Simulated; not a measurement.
# Si4B: one candidate of a structure search

The task: take a trial cell of Si4B to zero force and stress.

Computed with an electronic-structure code (DFT PBE, scalar-relativistic, plane waves, PAW, unless a step's input says otherwise).

**1. The structure to begin with**

The structure is cubic, space group Pm-3m (No. 221). The conventional cell has a = 3.999 Å, b = 3.999 Å, c = 3.999 Å, α = 90.00°, β = 90.00°, γ = 90.00°. Si (site symmetry m-3m) is surrounded by 6 Si at 2.00 Å. Around Si (site symmetry 4/mmm) lie 2 Si at 2.00 Å. B (site symmetry m-3m) has 12 Si at 2.83 Å in its first shell of neighbours.

Structure file:

```cif
data_structure
_symmetry_space_group_name_H-M 'P 1'
_symmetry_Int_Tables_number 1
_cell_length_a 3.9990
_cell_length_b 3.9990
_cell_length_c 3.9990
_cell_angle_alpha 90.000
_cell_angle_beta 90.000
_cell_angle_gamma 90.000
_cell_volume 63.95
loop_
_atom_site_label
_atom_site_type_symbol
_atom_site_fract_x
_atom_site_fract_y
_atom_site_fract_z
_atom_site_occupancy
Si1 Si 0.50000 0.50000 0.50000 1
Si2 Si 0.00000 0.50000 0.50000 1
Si3 Si 0.50000 0.00000 0.50000 1
Si4 Si 0.50000 0.50000 0.00000 1
B1 B 0.00000 0.00000 0.00000 1
```

Recipe of the guess: species swapped into a database cell of Mn4N (Pm-3m, No. 221). The dimensions are guesses.

**2. The guess as it stands, on a coarse mesh**

input.yaml reads:

```yaml
crystal:
  lattice:
    - [3.99895029, 0.0, 0.0]
    - [0.0, 3.99895029, 0.0]
    - [0.0, 0.0, 3.99895029]
  atoms:
    - { symbol: Si, position: [0.5, 0.5, 0.5] }
    - { symbol: Si, position: [0.0, 0.5, 0.5] }
    - { symbol: Si, position: [0.5, 0.0, 0.5] }
    - { symbol: Si, position: [0.5, 0.5, 0.0] }
    - { symbol: B, position: [0.0, 0.0, 0.0] }
basis:
  ecutwfc: 420
kpoints:
  mp_grid: { grid: [4, 4, 4] }
hamiltonian:
  xc: pbe
scf:
  occupations: { method: gaussian, width: 0.1 }
  lower_state_search: "off"
output:
  forces: true
  stress: true
  eigenvalues: true
```

Launch:

```bash
dft run input.yaml --threads 1 --pin off --max-ram 2560MiB --backend cpu --events-out ev --progress --plain --runs-dir out
```

The log of the run, shortened:

```text
[...]
SCF converged after 6 iterations
Free energy (F): -2686.963274 eV
[...]
E sigma→0 (E₀):  -2686.952929 eV
Entropy (-TS):   -0.020690 eV (-4.138 meV/atom)
Fermi energy:    10.203795 eV
[...]
--- Forces (eV/Å), atoms counted from 1 ---
  atom   1  Si     0.00000000     0.00000000    -0.00000000
  atom   2  Si    -0.00000000     0.00000000     0.00000000
  atom   3  Si    -0.00000000    -0.00000000    -0.00000000
  atom   4  Si    -0.00000000    -0.00000000    -0.00000000
  atom   5  B     -0.00000000    -0.00000000    -0.00000000
[...]
--- Stress (GPa, compression-positive) ---
       56.133803      -0.000000       0.000000
        0.000000      56.133803       0.000000
        0.000000      -0.000000      56.133803
  P = ⅓ Tr σ = 56.1338 GPa (561.338 kbar)
--- Band table (eV; the first three rows and the last of 10) ---
  k-point 0: bands = ["-5.1854", "3.1838", "3.1838", "3.1838", "4.3359", "5.0312", "5.0312", "10.7886", "10.7886", "10.7886", "13.1608", "13.1608", "13.1608", "13.2545", "13.2545"]
[...]
```

Wall time 1.4 s (1 thread of Intel Xeon at 2.70GHz, shared host); peak memory 0.3 GiB.

The probe gives pressure 56.1 GPa, largest force 0.00 eV/Å, gap on this mesh none (metal). A cheap, loose relaxation comes first.

**3. A loose first relaxation**

Changes to input.yaml since step 2:

```diff
@@ -24 +24,6 @@
   eigenvalues: true
+relax:
+  adjacent_minimum: "off"
+  f_tol: 0.04
+  max_steps: 70
+  cell: { stress_tol: 0.4 }
```

Launch:

```bash
dft run input.yaml --threads 1 --pin off --max-ram 2560MiB --backend cpu --events-out ev --progress --plain --runs-dir out
```

The log of the run:

```text
Warning: RAYON_NUM_THREADS=1 ignored (pool sized by the plan → 1); use --threads N
Engine: dft, x86_64-unknown-linux-gnu
Pseudopotentials: kind: paw
Pseudopotential: Si, paw, valence charge 4, recommended cutoff 420 eV (normal), Si.paw
Pseudopotential: B, paw, valence charge 3, recommended cutoff 420 eV (normal), B.paw
Functional definition: PBE
  parameter kappa = 0.804
  parameter beta = 0.06672455060314922
  exchange = pbe_x(kappa = kappa, mu = beta*pi^2/3)
  correlation = pbe_c(beta = beta)
Crystal: 5 atoms, lattice volume = 63.950 Å³
Basis set: ecut = 420 eV, 1237 PW (Γ), exchange–correlation on 54×54×54 points (8 copies of the dense FFT grid, shifted against one another)
Bands: 15, of which v1, the nominal top of the filled ones, is band 10 counted from 1 (9 counted from 0)
Symmetry: 48 space group operations
Space group: Pm-3m (ITA 221), of the structure as read, at distance tolerance 4.0e-5 Å
k-points: 10 of 64
Non-local potential: Si, projectors of the file, l = 0: 2, l = 1: 2, l = 2: 2
Non-local potential: B, projectors of the file, l = 0: 2, l = 1: 2, l = 2: 1
PAW form: soft (Blöchl's): semilocal exchange-correlation on the pseudo side does not see the compensation charge
PAW one-centre angular grid: Si, 110 points (default); XC on 64 Gauss nodes
PAW one-centre angular grid: B, 110 points (default); XC on 64 Gauss nodes
Initial density: superposition of atomic densities (neutral atoms: chi_scale 0, normalization atom), corrected by the library's trained network
Initial wavefunctions: pseudopotential atomic-orbital guess
Functional: x = pbe(κ = 0.804, μ = 0.2195149727645171), c = pbe(β = 0.06672455060314922)
SCF iter   1: F=—  HF=-2686.966163 eV  |F-HF|=—  |Δ(HF+E_count)|=         —  Δρ=4.85e-3  dr2=2.08e-2  ethr=1.77e-3  ⟨swp⟩=5.8  Hψ=966  notcnv=0
preconditioner: auto → Kerker (q_TF=auto, 2.229 Å⁻¹)  [metal: Δε(μ)=0.091 eV  Ē_g=8.574 eV  σ=0.100 eV  W_gap=0.47  n_scr=18 (ndim 8)  ℏωp=20.2 eV  f_vac=0.000  D(μ)=4.54/eV (n_scr^D=56)]
SCF iter   2: F=—  HF=-2686.963641 eV  |F-HF|=—  |Δ(HF+E_count)|=   2.52e-3  Δρ=2.46e-3  dr2=2.96e-3  ethr=1.10e-4  ⟨swp⟩=1.1  Hψ=231  notcnv=0
preconditioner: auto → Resta (q_TF=auto, 2.229 Å⁻¹)  ε∞=6.6  [insulator: Δε(μ)=0.117 eV  Ē_g=8.564 eV  σ=0.100 eV  W_gap=0.56  n_scr=18 (ndim 8)  ℏωp=20.2 eV  f_vac=0.000  D(μ)=4.25/eV (n_scr^D=32)  ε∞_Penn≈6.6]
SCF iter   3: F=—  HF=-2686.963453 eV  |F-HF|=—  |Δ(HF+E_count)|=   1.88e-4  Δρ=7.75e-4  dr2=2.95e-4  ethr=1.56e-5  ⟨swp⟩=1.1  Hψ=144  notcnv=0
SCF iter   4: F=—  HF=-2686.963425 eV  |F-HF|=—  |Δ(HF+E_count)|=   2.78e-5  Δρ=7.12e-5  dr2=2.71e-6  ethr=1.55e-6  ⟨swp⟩=2.0  Hψ=226  notcnv=0
SCF iter   5: F=—  HF=-2686.963274 eV  |F-HF|=—  |Δ(HF+E_count)|=   1.51e-4  Δρ=1.36e-5  dr2=2.72e-7  ethr=1.42e-8  ⟨swp⟩=2.0  Hψ=228  notcnv=0
SCF iter   6: F=-2686.963274 eV  HF=-2686.963274 eV  |F-HF|=6.63e-10  |Δ(HF+E_count)|=   4.99e-8  Δρ=3.55e-6  dr2=5.61e-9  ethr=5.26e-10  ⟨swp⟩=6.9  Hψ=698  notcnv=0
SCF 1 converged in 6 iterations: F = -2686.963274 eV  dr2 = 5.61e-9
relax step   1: F+E_penalty+E_count = -2686.96327397 eV  Δ(F+E_penalty+E_count) = +0.000e0 eV  max|allowed force component| = 2.646e-30 eV/Å  Δτ_max = 0.0000 Å  P = +56.134 GPa  Ω = 63.950 Å³  (6 SCF iters, dr2 threshold 1.00e-7 eV, accepted)
Crystal: 5 atoms, lattice volume = 73.766 Å³
Basis set: ecut = 420 eV, 1419 PW (Γ), exchange–correlation on 54×54×54 points (8 copies of the dense FFT grid, shifted against one another)
Initial density: handed on by an earlier stage of this run
Initial wavefunctions: those handed on with the density
iter 1 solved again at ethr=2.75e-3 eV; its pass at ethr=3.10e-3 eV (dr2=5.22e-1 eV) is discarded
SCF iter   1: F=—  HF=-2689.592127 eV  |F-HF|=—  |Δ(HF+E_count)|=         —  Δρ=1.50e-2  dr2=5.09e-1  ethr=2.75e-3  ⟨swp⟩=1.0  Hψ=1081  notcnv=0
preconditioner: auto → Resta (q_TF=auto, 2.176 Å⁻¹)  ε∞=6.9  [insulator: Δε(μ)=0.189 eV  Ē_g=7.790 eV  σ=0.100 eV  W_gap=0.81  n_scr=18 (ndim 8)  ℏωp=18.8 eV  f_vac=0.000  D(μ)=1.43/eV (n_scr^D=6)  ε∞_Penn≈6.9]
SCF iter   2: F=—  HF=-2689.471633 eV  |F-HF|=—  |Δ(HF+E_count)|=   1.20e-1  Δρ=5.73e-3  dr2=4.05e-2  ethr=2.68e-3  ⟨swp⟩=2.4  Hψ=246  notcnv=0
preconditioner: auto → Kerker (q_TF=auto, 2.176 Å⁻¹)  [metal: Δε(μ)=0.083 eV  Ē_g=7.867 eV  σ=0.100 eV  W_gap=0.44  n_scr=18 (ndim 8)  ℏωp=18.8 eV  f_vac=0.000  D(μ)=3.94/eV (n_scr^D=32)]
SCF iter   3: F=—  HF=-2689.459604 eV  |F-HF|=—  |Δ(HF+E_count)|=   1.20e-2  Δρ=2.06e-3  dr2=4.37e-3  ethr=2.13e-4  ⟨swp⟩=1.9  Hψ=284  notcnv=0
SCF iter   4: F=—  HF=-2689.458286 eV  |F-HF|=—  |Δ(HF+E_count)|=   1.32e-3  Δρ=5.29e-4  dr2=1.64e-4  ethr=2.30e-5  ⟨swp⟩=2.6  Hψ=238  notcnv=0
SCF iter   5: F=—  HF=-2689.458120 eV  |F-HF|=—  |Δ(HF+E_count)|=   1.66e-4  Δρ=6.04e-5  dr2=4.03e-6  ethr=8.65e-7  ⟨swp⟩=1.8  Hψ=208  notcnv=0
SCF iter   6: F=-2689.458120 eV  HF=-2689.458120 eV  |F-HF|=6.87e-8  |Δ(HF+E_count)|=   3.02e-9  Δρ=1.39e-5  dr2=1.94e-7  ethr=2.63e-9  ⟨swp⟩=8.1  Hψ=778  notcnv=0
SCF 2 converged in 6 iterations: F = -2689.458120 eV  dr2 = 1.94e-7
relax step   2: F+E_penalty+E_count = -2689.45811982 eV  Δ(F+E_penalty+E_count) = -2.495e0 eV  max|allowed force component| = 3.392e-30 eV/Å  Δτ_max = 0.0000 Å  P = +27.603 GPa  Ω = 73.766 Å³  energy of the carried Pulay correction = -2.851e-3 eV  (6 SCF iters, dr2 threshold 5.00e-7 eV, accepted)
Crystal: 5 atoms, lattice volume = 84.538 Å³
Basis set: ecut = 420 eV, 1647 PW (Γ), exchange–correlation on 54×54×54 points (8 copies of the dense FFT grid, shifted against one another)
iter 1 solved again at ethr=2.09e-3 eV; its pass at ethr=3.10e-3 eV (dr2=3.98e-1 eV) is discarded
SCF iter   1: F=—  HF=-2690.745387 eV  |F-HF|=—  |Δ(HF+E_count)|=         —  Δρ=1.26e-2  dr2=3.91e-1  ethr=2.09e-3  ⟨swp⟩=1.0  Hψ=1054  notcnv=0
preconditioner: auto → Kerker (q_TF=auto, 2.127 Å⁻¹)  [metal: Δε(μ)=0.049 eV  Ē_g=7.202 eV  σ=0.100 eV  W_gap=0.26  n_scr=18 (ndim 8)  ℏωp=17.6 eV  f_vac=0.000  D(μ)=3.96/eV (n_scr^D=32)]
SCF iter   2: F=—  HF=-2690.665450 eV  |F-HF|=—  |Δ(HF+E_count)|=   7.99e-2  Δρ=5.88e-3  dr2=5.87e-2  ethr=2.06e-3  ⟨swp⟩=1.5  Hψ=164  notcnv=0
SCF iter   3: F=—  HF=-2690.648367 eV  |F-HF|=—  |Δ(HF+E_count)|=   1.71e-2  Δρ=1.49e-3  dr2=4.63e-3  ethr=3.09e-4  ⟨swp⟩=2.6  Hψ=269  notcnv=0  defer=2
SCF iter   4: F=—  HF=-2690.647287 eV  |F-HF|=—  |Δ(HF+E_count)|=   1.08e-3  Δρ=4.58e-4  dr2=2.07e-4  ethr=2.44e-5  ⟨swp⟩=2.2  Hψ=241  notcnv=0  defer=2
SCF iter   5: F=—  HF=-2690.647195 eV  |F-HF|=—  |Δ(HF+E_count)|=   9.17e-5  Δρ=8.69e-5  dr2=8.26e-6  ethr=1.09e-6  ⟨swp⟩=2.4  Hψ=236  notcnv=0  defer=2
SCF iter   6: F=—  HF=-2690.647196 eV  |F-HF|=—  |Δ(HF+E_count)|=   5.19e-7  Δρ=1.67e-5  dr2=5.67e-7  ethr=4.35e-8  ⟨swp⟩=2.7  Hψ=232  notcnv=0  defer=2
SCF iter   7: F=-2690.647196 eV  HF=-2690.647196 eV  |F-HF|=6.70e-9  |Δ(HF+E_count)|=   1.84e-8  Δρ=3.59e-6  dr2=2.09e-8  ethr=2.63e-9  ⟨swp⟩=7.0  Hψ=672  notcnv=0
SCF 3 converged in 7 iterations: F = -2690.647196 eV  dr2 = 2.09e-8
relax step   3: F+E_penalty+E_count = -2690.64719555 eV  Δ(F+E_penalty+E_count) = -1.189e0 eV  max|allowed force component| = 3.139e-31 eV/Å  Δτ_max = 0.0000 Å  P = +9.573 GPa  Ω = 84.538 Å³  energy of the carried Pulay correction = -5.551e-3 eV  (7 SCF iters, dr2 threshold 5.00e-7 eV, accepted)
Crystal: 5 atoms, lattice volume = 91.626 Å³
Basis set: ecut = 420 eV, 1791 PW (Γ), exchange–correlation on 54×54×54 points (8 copies of the dense FFT grid, shifted against one another)
iter 1 solved again at ethr=6.28e-4 eV; its pass at ethr=3.10e-3 eV (dr2=1.19e-1 eV) is discarded
SCF iter   1: F=—  HF=-2690.930662 eV  |F-HF|=—  |Δ(HF+E_count)|=         —  Δρ=6.69e-3  dr2=1.18e-1  ethr=6.28e-4  ⟨swp⟩=1.0  Hψ=1026  notcnv=0
preconditioner: auto → Resta (q_TF=auto, 2.099 Å⁻¹)  ε∞=7.0  [insulator: Δε(μ)=0.158 eV  Ē_g=6.910 eV  σ=0.100 eV  W_gap=0.66  n_scr=18 (ndim 8)  ℏωp=16.9 eV  f_vac=0.000  D(μ)=2.35/eV (n_scr^D=18)  ε∞_Penn≈7.0]
SCF iter   2: F=—  HF=-2690.901674 eV  |F-HF|=—  |Δ(HF+E_count)|=   2.90e-2  Δρ=2.98e-3  dr2=1.63e-2  ethr=6.19e-4  ⟨swp⟩=2.1  Hψ=221  notcnv=0
SCF iter   3: F=—  HF=-2690.896354 eV  |F-HF|=—  |Δ(HF+E_count)|=   5.32e-3  Δρ=7.63e-4  dr2=1.28e-3  ethr=8.56e-5  ⟨swp⟩=2.7  Hψ=253  notcnv=0
SCF iter   4: F=—  HF=-2690.896052 eV  |F-HF|=—  |Δ(HF+E_count)|=   3.02e-4  Δρ=2.52e-4  dr2=6.95e-5  ethr=6.73e-6  ⟨swp⟩=2.3  Hψ=226  notcnv=0
SCF iter   5: F=—  HF=-2690.896035 eV  |F-HF|=—  |Δ(HF+E_count)|=   1.69e-5  Δρ=4.24e-5  dr2=2.01e-6  ethr=3.66e-7  ⟨swp⟩=2.4  Hψ=249  notcnv=0
SCF iter   6: F=-2690.896036 eV  HF=-2690.896036 eV  |F-HF|=5.52e-8  |Δ(HF+E_count)|=   4.59e-7  Δρ=6.95e-6  dr2=1.11e-7  ethr=2.63e-9  ⟨swp⟩=6.2  Hψ=727  notcnv=0
SCF 4 converged in 6 iterations: F = -2690.896036 eV  dr2 = 1.11e-7
relax step   4: F+E_penalty+E_count = -2690.89603578 eV  Δ(F+E_penalty+E_count) = -2.488e-1 eV  max|allowed force component| = 3.640e-31 eV/Å  Δτ_max = 0.0000 Å  P = +2.196 GPa  Ω = 91.626 Å³  energy of the carried Pulay correction = -7.127e-3 eV  (6 SCF iters, dr2 threshold 5.00e-7 eV, accepted)
Crystal: 5 atoms, lattice volume = 94.422 Å³
Basis set: ecut = 420 eV, 1839 PW (Γ), exchange–correlation on 54×54×54 points (8 copies of the dense FFT grid, shifted against one another)
iter 1 solved again at ethr=7.45e-5 eV; its pass at ethr=3.10e-3 eV (dr2=1.42e-2 eV) is discarded
SCF iter   1: F=—  HF=-2690.918383 eV  |F-HF|=—  |Δ(HF+E_count)|=         —  Δρ=2.32e-3  dr2=1.48e-2  ethr=7.45e-5  ⟨swp⟩=1.0  Hψ=942  notcnv=0
preconditioner: auto → Resta (q_TF=auto, 2.089 Å⁻¹)  ε∞=6.9  [insulator: Δε(μ)=0.265 eV  Ē_g=6.832 eV  σ=0.100 eV  W_gap=0.75  n_scr=18 (ndim 8)  ℏωp=16.7 eV  f_vac=0.000  D(μ)=1.70/eV (n_scr^D=6)  ε∞_Penn≈6.9]
SCF iter   2: F=—  HF=-2690.914634 eV  |F-HF|=—  |Δ(HF+E_count)|=   3.75e-3  Δρ=1.07e-3  dr2=2.29e-3  ethr=7.45e-5  ⟨swp⟩=2.1  Hψ=220  notcnv=0
SCF iter   3: F=—  HF=-2690.913881 eV  |F-HF|=—  |Δ(HF+E_count)|=   7.53e-4  Δρ=2.42e-4  dr2=1.24e-4  ethr=1.20e-5  ⟨swp⟩=2.4  Hψ=236  notcnv=0
SCF iter   4: F=—  HF=-2690.913871 eV  |F-HF|=—  |Δ(HF+E_count)|=   9.49e-6  Δρ=8.67e-5  dr2=8.33e-6  ethr=6.54e-7  ⟨swp⟩=2.6  Hψ=238  notcnv=0
SCF iter   5: F=-2690.913871 eV  HF=-2690.913871 eV  |F-HF|=6.75e-8  |Δ(HF+E_count)|=   4.28e-7  Δρ=1.32e-5  dr2=1.96e-7  ethr=2.63e-9  ⟨swp⟩=4.0  Hψ=793  notcnv=0
SCF 5 converged in 5 iterations: F = -2690.913871 eV  dr2 = 1.96e-7
relax step   5: F+E_penalty+E_count = -2690.91387081 eV  Δ(F+E_penalty+E_count) = -1.784e-2 eV  max|allowed force component| = 2.063e-31 eV/Å  Δτ_max = 0.0000 Å  P = -0.027 GPa  Ω = 94.422 Å³  energy of the carried Pulay correction = -7.711e-3 eV  (5 SCF iters, dr2 threshold 5.00e-7 eV, accepted)
Basis set: ecut = 420 eV, 1839 PW (Γ), exchange–correlation on 64×64×64 points (8 copies of the dense FFT grid, shifted against one another)
Initial wavefunctions: pseudopotential atomic-orbital guess (no wavefunctions were taken with the density)
iter 1 solved again at ethr=1.16e-6 eV; its pass at ethr=3.10e-3 eV (dr2=2.20e-4 eV) is discarded
SCF iter   1: F=—  HF=-2690.958577 eV  |F-HF|=—  |Δ(HF+E_count)|=         —  Δρ=5.48e-4  dr2=6.28e-5  ethr=1.16e-6  ⟨swp⟩=2.7  Hψ=1318  notcnv=0
preconditioner: auto → Resta (q_TF=auto, 2.089 Å⁻¹)  ε∞=6.9  [insulator: Δε(μ)=0.274 eV  Ē_g=6.849 eV  σ=0.100 eV  W_gap=0.75  n_scr=18 (ndim 8)  ℏωp=16.7 eV  f_vac=0.000  D(μ)=1.69/eV (n_scr^D=6)  ε∞_Penn≈6.9]
SCF iter   2: F=—  HF=-2690.958835 eV  |F-HF|=—  |Δ(HF+E_count)|=   2.58e-4  Δρ=2.85e-4  dr2=9.42e-6  ethr=3.31e-7  ⟨swp⟩=2.2  Hψ=207  notcnv=0
SCF iter   3: F=—  HF=-2690.958929 eV  |F-HF|=—  |Δ(HF+E_count)|=   9.36e-5  Δρ=1.05e-4  dr2=1.28e-6  ethr=4.96e-8  ⟨swp⟩=2.1  Hψ=237  notcnv=0
SCF iter   4: F=—  HF=-2690.958945 eV  |F-HF|=—  |Δ(HF+E_count)|=   1.59e-5  Δρ=3.30e-6  dr2=4.96e-9  ethr=6.74e-9  ⟨swp⟩=2.0  Hψ=243  notcnv=0
SCF iter   5: F=-2690.958945 eV  HF=-2690.958945 eV  |F-HF|=5.05e-11  |Δ(HF+E_count)|=   4.80e-9  Δρ=3.23e-7  dr2=1.21e-10  ethr=1.68e-11  ⟨swp⟩=4.5  Hψ=544  notcnv=0
SCF 6 converged in 5 iterations: F = -2690.958945 eV  dr2 = 1.21e-10
relax step   6: F+E_penalty+E_count = -2690.95894453 eV  Δ(F+E_penalty+E_count) = -4.507e-2 eV  max|allowed force component| = 5.111e-31 eV/Å  Δτ_max = 0.0000 Å  P = +0.384 GPa  Ω = 94.422 Å³  stress off target by 3.84e-1 GPa  SCF on the basis re-selected at this cell (its energy is not comparable with the rows above)  (5 SCF iters)
basis re-selected at this cell: Δ(F+E_penalty+E_count) = -4.507e-2 eV, ΔP = +0.411 GPa vs the last step (what re-selecting the basis moved, of the pressure what is left beyond the Pulay correction that the steps carried, after the strain that the cell walked since its last selection, with what the two solves' SCF thresholds leave and, on support functions, any second-order correction that the steps lacked; it is no measure of the basis error at this ecutwfc). The dense FFT grid was sized anew with the basis: this SCF ran on 32×32×32 points, the steps before it on 27×27×27, so part of this shift can come from that change (see relax.cell in the input reference). This SCF's stress stands 3.84e-1 GPa from its target on what of the cell is left free (relax.cell.stress_tol is 4.00e-1 GPa) and its largest allowed force component is 5.11e-31 eV/Å (relax.f_tol is 4.00e-2 eV/Å): within both
SCF converged after 5 iterations
Free energy (F): -2690.958945 eV
Harris-Foulkes:  -2690.958945 eV  (|F-HF|=5.05e-11)
Internal energy: -2690.950477 eV  (E = F + TS)
E sigma→0 (E₀):  -2690.954711 eV
Entropy (-TS):   -0.008467 eV (-1.693 meV/atom)
Fermi energy:    5.755172 eV
--- Per-component energies (eV) ---
  E_band       = 19.139159
  E_kinetic    = 191.052897
  E_local      = -136.578707  (includes V_loc(G=0)·N_el)
  E_nonlocal   = 120.287529
  E_hartree    = 35.953100
  E_xc         = -247.270729
  E_vxc        = -217.369914  (∫ρ·V_xc dr)
  E_paw        = -2127.182824  (= ΣΔE_a)
  E_vpaw       = -10.158932  (= ΣTr[D̂ρ^β])
  E_aug_tail   = 0.000028  (compensation charges beyond the density's cutoff)
  E_ewald      = -527.211771
  E_smearing   = -0.008467  (= −TS)
  E_closure    = -0.000000  (closes the sum)
  Σ components = -2690.958945   (vs F -2690.958945, Δ=0.00e0)
--- Forces (eV/Å), atoms counted from 1 ---
  atom   1  Si    -0.00000000    -0.00000000    -0.00000000
  atom   2  Si     0.00000000     0.00000000     0.00000000
  atom   3  Si    -0.00000000     0.00000000    -0.00000000
  atom   4  Si     0.00000000     0.00000000     0.00000000
  atom   5  B      0.00000000     0.00000000     0.00000000
  max |Σ_I F_I| component: 4.03e-31 eV/Å
--- Stress (GPa, compression-positive) ---
        0.384299       0.000000       0.000000
        0.000000       0.384299       0.000000
        0.000000       0.000000       0.384299
  P = ⅓ Tr σ = 0.3843 GPa (3.843 kbar)
--- Band table (eV; the first three rows and the last of 10) ---
  k-point 0: bands = ["-6.6929", "0.3924", "0.3924", "0.5346", "0.5655", "0.5655", "0.5655", "6.2571", "6.2707", "6.2707", "6.2707", "7.9403", "7.9403", "7.9403", "9.6724"]
  k-point 1: bands = ["-6.3914", "-2.0976", "0.5211", "0.7876", "0.7876", "0.8398", "3.1061", "4.9306", "5.3530", "5.3530", "6.8598", "7.5763", "7.5763", "8.2473", "9.8663"]
  k-point 2: bands = ["-5.9506", "-3.3266", "0.6647", "1.0730", "1.0730", "1.5029", "2.4822", "4.4593", "4.4593", "6.1120", "7.3253", "8.0817", "8.1968", "8.1968", "8.7518"]
  k-point 9: bands = ["-4.2356", "-2.3089", "-2.3089", "-2.3089", "0.8656", "2.0070", "2.0070", "2.0070", "7.7849", "7.7849", "9.5334", "9.5334", "9.5334", "10.0421", "10.0421"]
--- Relaxed structure (5 steps of the walk, 5 accepted, 1 SCFs on fresh bases) ---
  F+E_penalty+E_count = -2690.95894453 eV   max|allowed force component| = 5.111e-31 eV/Å   (the final SCF, on the basis selected at the relaxed cell)
  cell:  # Å, volume = 94.4218 Å³
    - [4.553626403075418, 9.633662075986985e-33, -8.9876730738071e-34]
    - [9.633662075986985e-33, 4.553626403075418, 2.5679065925163143e-34]
    - [1.4123486258839729e-33, 0.0, 4.553626403075418]
  atoms:
    - { symbol: Si, position: [0.5, 0.5, 0.5] }
    - { symbol: Si, position: [-4.314412825187943e-36, 0.5, 0.5] }
    - { symbol: Si, position: [0.5, -6.521786828795336e-37, 0.5] }
    - { symbol: Si, position: [0.5, 0.5, 1.0033518197975942e-37] }
    - { symbol: B, position: [-7.8261441945069e-36, 1.6053629116928164e-36, 1.0033518198090975e-37] }
```

Wall time 8.7 s (1 thread of Intel Xeon at 2.70GHz, shared host); peak memory 0.35 GiB.

Relaxation path:

```csv
step,E - E(step 1) (eV/cell),largest force component (eV/Å),pressure (GPa),volume (Å³)
1,0.0000,0.0000,56.13,63.95
2,-2.4948,0.0000,27.60,73.77
3,-3.6839,0.0000,9.57,84.54
4,-3.9328,0.0000,2.20,91.63
5,-3.9506,0.0000,-0.03,94.42
6,-3.9957,0.0000,0.38,94.42
```

Step 1 is the start. Step 6 repeats the geometry before it on a plane-wave basis chosen anew for that cell, so its energy need not be comparable with the rows above.

|  | before | after | change |
| --- | --- | --- | --- |
| a (Å) | 3.999 | 4.554 | +13.9 % |
| b (Å) | 3.999 | 4.554 | +13.9 % |
| c (Å) | 3.999 | 4.554 | +13.9 % |
| volume (Å³/atom) | 12.79 | 18.88 | +47.7 % |
| shortest distance (Å) | 1.999 | 2.277 | +13.9 % |
| space group (0.01 Å) | Pm-3m | Pm-3m | same |

Forces and stress were held to the start's 48 operations: a distortion of lower symmetry was not tested.

(Continued in part 2 of 2.)
